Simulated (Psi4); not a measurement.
# CH3Cl3Si (methyltrichlorosilane) at CAM-B3LYP/cc-pVDZ

Aim: the vertical ionisation energy of CH3Cl3Si (methyltrichlorosilane) at CAM-B3LYP/cc-pVDZ, from 2 runs. 

The results are computed with Psi4 1.11.

3 further runs of the same task are left out: 1 that didn't finish, 2 set aside as unsound or not needed.

## Step 1: The system as given

CH3Cl3Si: 8 atoms, total charge 0, spin state singlet. As SMILES, `C[Si](Cl)(Cl)Cl`. The coordinates come from a PBE0-D4/def2-TZVP relaxation.

Bond lengths: C1–Si2 1.841 Å, Si2–Cl3 2.039 Å, Si2–Cl4 2.039 Å, Si2–Cl5 2.039 Å, C1–H6 1.092 Å, C1–H7 1.092 Å, C1–H8 1.092 Å. Some angles: C1–Si2–Cl3 110.7°, C1–Si2–Cl4 110.7°, C1–Si2–Cl5 110.6°, Cl3–Si2–Cl4 108.3°, Cl3–Si2–Cl5 108.3°, Cl4–Si2–Cl5 108.3°, Si2–C1–H6 110.0°, Si2–C1–H7 110.0°, Si2–C1–H8 110.0°, H6–C1–H7 109.0°.

## Step 2: The energy at CAM-B3LYP/cc-pVDZ

ch3cl3si.xyz reads:

```xyz
8
CH3Cl3Si
C     -0.728900    -0.279600     0.686100
Si     0.568900     0.197900    -0.528700
Cl     2.360400    -0.640000    -0.033600
Cl     0.065900    -0.429500    -2.402200
Cl     0.801200     2.223000    -0.573800
H     -0.844500    -1.365200     0.700800
H     -0.448300     0.061100     1.684800
H     -1.682600     0.175200     0.410800
```

job.py reads:

```python
import psi4

psi4.set_memory(1600000000)
psi4.set_num_threads(1)
psi4.set_output_file('ch3cl3si.out', False)

with open('ch3cl3si.xyz') as f:
    atoms = ''.join(f.readlines()[2:])
molecule = psi4.geometry('0 1\n' + atoms + 'symmetry c1\nno_reorient\nno_com')

psi4.set_options({
    'basis': 'cc-pVDZ',
    'puream': True,
    'e_convergence': 1e-09,
    'd_convergence': 1e-08,
    'scf_type': 'pk',
    'dft_radial_points': 99,
    'dft_spherical_points': 590,
})

E, wfn = psi4.energy('cam-b3lyp', return_wfn=True)
psi4.oeprop(wfn, 'DIPOLE', 'WIBERG_LOWDIN_INDICES', 'QUADRUPOLE')
print(f'cam-b3lyp energy: {E:.10f} Eh')
for k, v in sorted(psi4.core.scalar_variables().items()):
    print(f'{k:45s} {v:18.10f}')
```

Launch:

```bash
python job.py
```

ch3cl3si.out:

```text
[...]
  Running in c1 symmetry.
[...]
  Nuclear repulsion =  440.297333645516005
[...]
  Multiplicity = 1
[...]
  Nalpha       = 37
  Nbeta        = 37
[...]
    Number of basis functions: 101
[...]
   @RKS iter   1: -1710.03591451360739    3.81876e-02   5.55079e-03 DIIS/ADIIS
[...]
   @RKS iter  10: -1710.19790515203226   -6.82121e-12   8.99019e-09 DIIS
[...]
    Orbital Energies [Eh]
    ---------------------
    Doubly Occupied:
       1A   -101.618839     2A   -101.618835     3A   -101.618822
       4A    -66.326854     5A    -10.274668     6A     -9.540132
       7A     -9.540093     8A     -9.540080     9A     -7.301205
      10A     -7.301199    11A     -7.301185    12A     -7.294867
      13A     -7.294863    14A     -7.294848    15A     -7.294796
      16A     -7.294793    17A     -7.294777    18A     -5.465457
      19A     -3.825842    20A     -3.825842    21A     -3.822101
      22A     -0.955311    23A     -0.912482    24A     -0.912465
      25A     -0.810789    26A     -0.602426    27A     -0.517359
      28A     -0.517357    29A     -0.475764    30A     -0.474511
      31A     -0.474506    32A     -0.419870    33A     -0.419867
      34A     -0.393854    35A     -0.393846    36A     -0.389574
[...]
  @RKS Final Energy: -1710.19790515203226
   => Energetics <=
    Nuclear Repulsion Energy =            440.2973336455160052
    One-Electron Energy =               -3238.2869970242027193
    Two-Electron Energy =                1173.4563198338075836
    DFT Exchange-Correlation Energy =     -85.6645616071531606
    Empirical Dispersion Energy =           0.0000000000000000
    VV10 Nonlocal Energy =                  0.0000000000000000
    Total Energy =                      -1710.1979051520322628
[...]
 Multipole Moments:
 ------------------------------------------------------------------------------------
     Multipole            Electronic (a.u.)      Nuclear  (a.u.)        Total (a.u.)
 ------------------------------------------------------------------------------------
 L = 1.  Multiply by 2.5417464519 to convert [e a0] to [Debye]
 Dipole X            :       -105.4493789          104.8482415           -0.6011374
 Dipole Y            :        -37.2101821           36.9887433           -0.2214388
 Dipole Z            :         98.1707265          -97.6081338            0.5625927
 Magnitude           :                                                    0.8525912
 L = 2.  Multiply by 1.3450342976 to convert [e a0^2] to [Debye ang]
 Quadrupole XX       :       -462.0612452          418.4070928          -43.6541524
 Quadrupole XY       :        -27.6636237           27.6598758           -0.0037479
[...]
```

Standard output:

```text
cam-b3lyp energy: -1710.1979051520 Eh
CURRENT ENERGY                                  -1710.1979051520
CURRENT REFERENCE ENERGY                        -1710.1979051520
DD SOLVATION ENERGY                                 0.0000000000
DFT FUNCTIONAL TOTAL ENERGY                     -1710.1979051520
DFT TOTAL ENERGY                                -1710.1979051520
DFT VV10 ENERGY                                     0.0000000000
DFT XC ENERGY                                     -85.6645616072
GRID ELECTRONS ALPHA                               36.9999998691
GRID ELECTRONS BETA                                36.9999998691
GRID ELECTRONS TOTAL                               73.9999997383
NUCLEAR REPULSION ENERGY                          440.2973336455
ONE-ELECTRON ENERGY                             -3238.2869970242
PCM POLARIZATION ENERGY                             0.0000000000
PE ENERGY                                           0.0000000000
SCF ITERATION ENERGY                            -1710.1979051520
SCF ITERATIONS                                     10.0000000000
SCF TOTAL ENERGY                                -1710.1979051520
TWO-ELECTRON ENERGY                              1173.4563198338
XC GRID RADIAL POINTS                              99.0000000000
XC GRID SPHERICAL POINTS                          590.0000000000
XC GRID TOTAL POINTS                           434580.0000000000
```

Run time: 59 s. Hardware: 1 thread of Intel Xeon 6975P-C (Granite Rapids), shared host; peak memory 0.89 GiB.

## Step 3: The doublet cation, same level

input.in reads:

```
memory 1600 mb

molecule molecule1 {
  1 2
  C     -1.37742137    -0.52836742     1.29654109
  Si     1.07506519     0.37397680    -0.99909820
  Cl     4.46050954    -1.20942472    -0.06349480
  Cl     0.12453295    -0.81163737    -4.53950010
  Cl     1.51404857     4.20086118    -1.08432485
  H     -1.59587371    -2.57985411     1.32432007
  H     -0.84716422     0.11546227     3.18381057
  H     -3.17965318     0.33108002     0.77629949
  units au
  symmetry c1
}

set {
  basis                cc-pVDZ
  reference            uks
  puream               true
  e_convergence        1e-09
  d_convergence        1e-08
  scf_type             pk
  dft_radial_points    99
  dft_spherical_points 590
  maxiter              200
}

energy_value, wavefunction = energy("cam-b3lyp", return_wfn=True)
```

Launch:

```bash
psi4 input.in input.out -n 1
```

input.out:

```text
[...]
  Running in c1 symmetry.
[...]
  Nuclear repulsion =  440.297333754780766
[...]
  Multiplicity = 2
[...]
  Nalpha       = 37
  Nbeta        = 36
[...]
    Number of basis functions: 101
[...]
   @UKS iter   1: -1709.62673004661497    4.47372e-01   5.29277e-03 ADIIS/DIIS
[...]
   @UKS iter  12: -1709.77748328589450   -9.54969e-12   9.92956e-09 DIIS
[...]
   @S^2 Observed:                7.574954722E-01
[...]
    Orbital Energies [Eh]
    ---------------------
    Alpha Occupied:
       1A   -101.869243     2A   -101.869211     3A   -101.869211
       4A    -66.531866     5A    -10.442842     6A     -9.788407
       7A     -9.788363     8A     -9.788348     9A     -7.550049
      10A     -7.550014    11A     -7.550013    12A     -7.547295
      13A     -7.547268    14A     -7.547265    15A     -7.540566
      16A     -7.540538    17A     -7.540537    18A     -5.672020
      19A     -4.032484    20A     -4.032484    21A     -4.027666
      22A     -1.191326    23A     -1.152637    24A     -1.152623
      25A     -0.981240    26A     -0.818258    27A     -0.725282
      28A     -0.725279    29A     -0.681972    30A     -0.665311
      31A     -0.665307    32A     -0.655027    33A     -0.655023
      34A     -0.631451    35A     -0.619121    36A     -0.619110
[...]
  @UKS Final Energy: -1709.77748328589450
   => Energetics <=
    Nuclear Repulsion Energy =            440.2973337547807660
    One-Electron Energy =               -3221.6628965132003941
    Two-Electron Energy =                1157.0190035590001116
    DFT Exchange-Correlation Energy =     -85.4309240864752582
    Empirical Dispersion Energy =           0.0000000000000000
    VV10 Nonlocal Energy =                  0.0000000000000000
    Total Energy =                      -1709.7774832858945047
[...]
 Multipole Moments:
 ------------------------------------------------------------------------------------
     Multipole            Electronic (a.u.)      Nuclear  (a.u.)        Total (a.u.)
 ------------------------------------------------------------------------------------
 L = 1.  Multiply by 2.5417464519 to convert [e a0] to [Debye]
 Dipole X            :          5.3838319           -5.8010641           -0.4172322
 Dipole Y            :          1.9812816           -2.1345418           -0.1532602
 Dipole Z            :         -5.0393239            5.4298757            0.3905518
 Magnitude           :                                                    0.5916943
[...]
```

Run time: 66 s. Hardware: 1 thread of Intel Xeon 6975P-C (Granite Rapids), shared host; peak memory 0.89 GiB.

## Step 4: Outcome

Level: CAM-B3LYP/cc-pVDZ.

| quantity | value |
| --- | --- |
| singlet CH3Cl3Si: total energy | -1710.19791 Eh |
| singlet CH3Cl3Si: dipole moment | 2.17 D |
| singlet CH3Cl3Si: HOMO energy | -10.39 eV |
| singlet CH3Cl3Si: LUMO energy | 1.63 eV |
| singlet CH3Cl3Si: HOMO–LUMO gap | 12.02 eV |
| doublet cation: total energy | -1709.77748 Eh |
| doublet cation: HOMO energy (highest over α and β) | -15.98 eV |
| doublet cation: LUMO energy (lowest over α and β) | -12.49 eV |
| doublet cation: ⟨S²⟩ | 0.757 |
| vertical ionisation energy (to the doublet cation) | 11.440 eV |

**Reading.** Removing an electron at fixed nuclei costs 11.44 eV (264 kcal/mol). −ε(HOMO) before ionisation, 10.39 eV, is 1.05 eV below this ionisation energy.
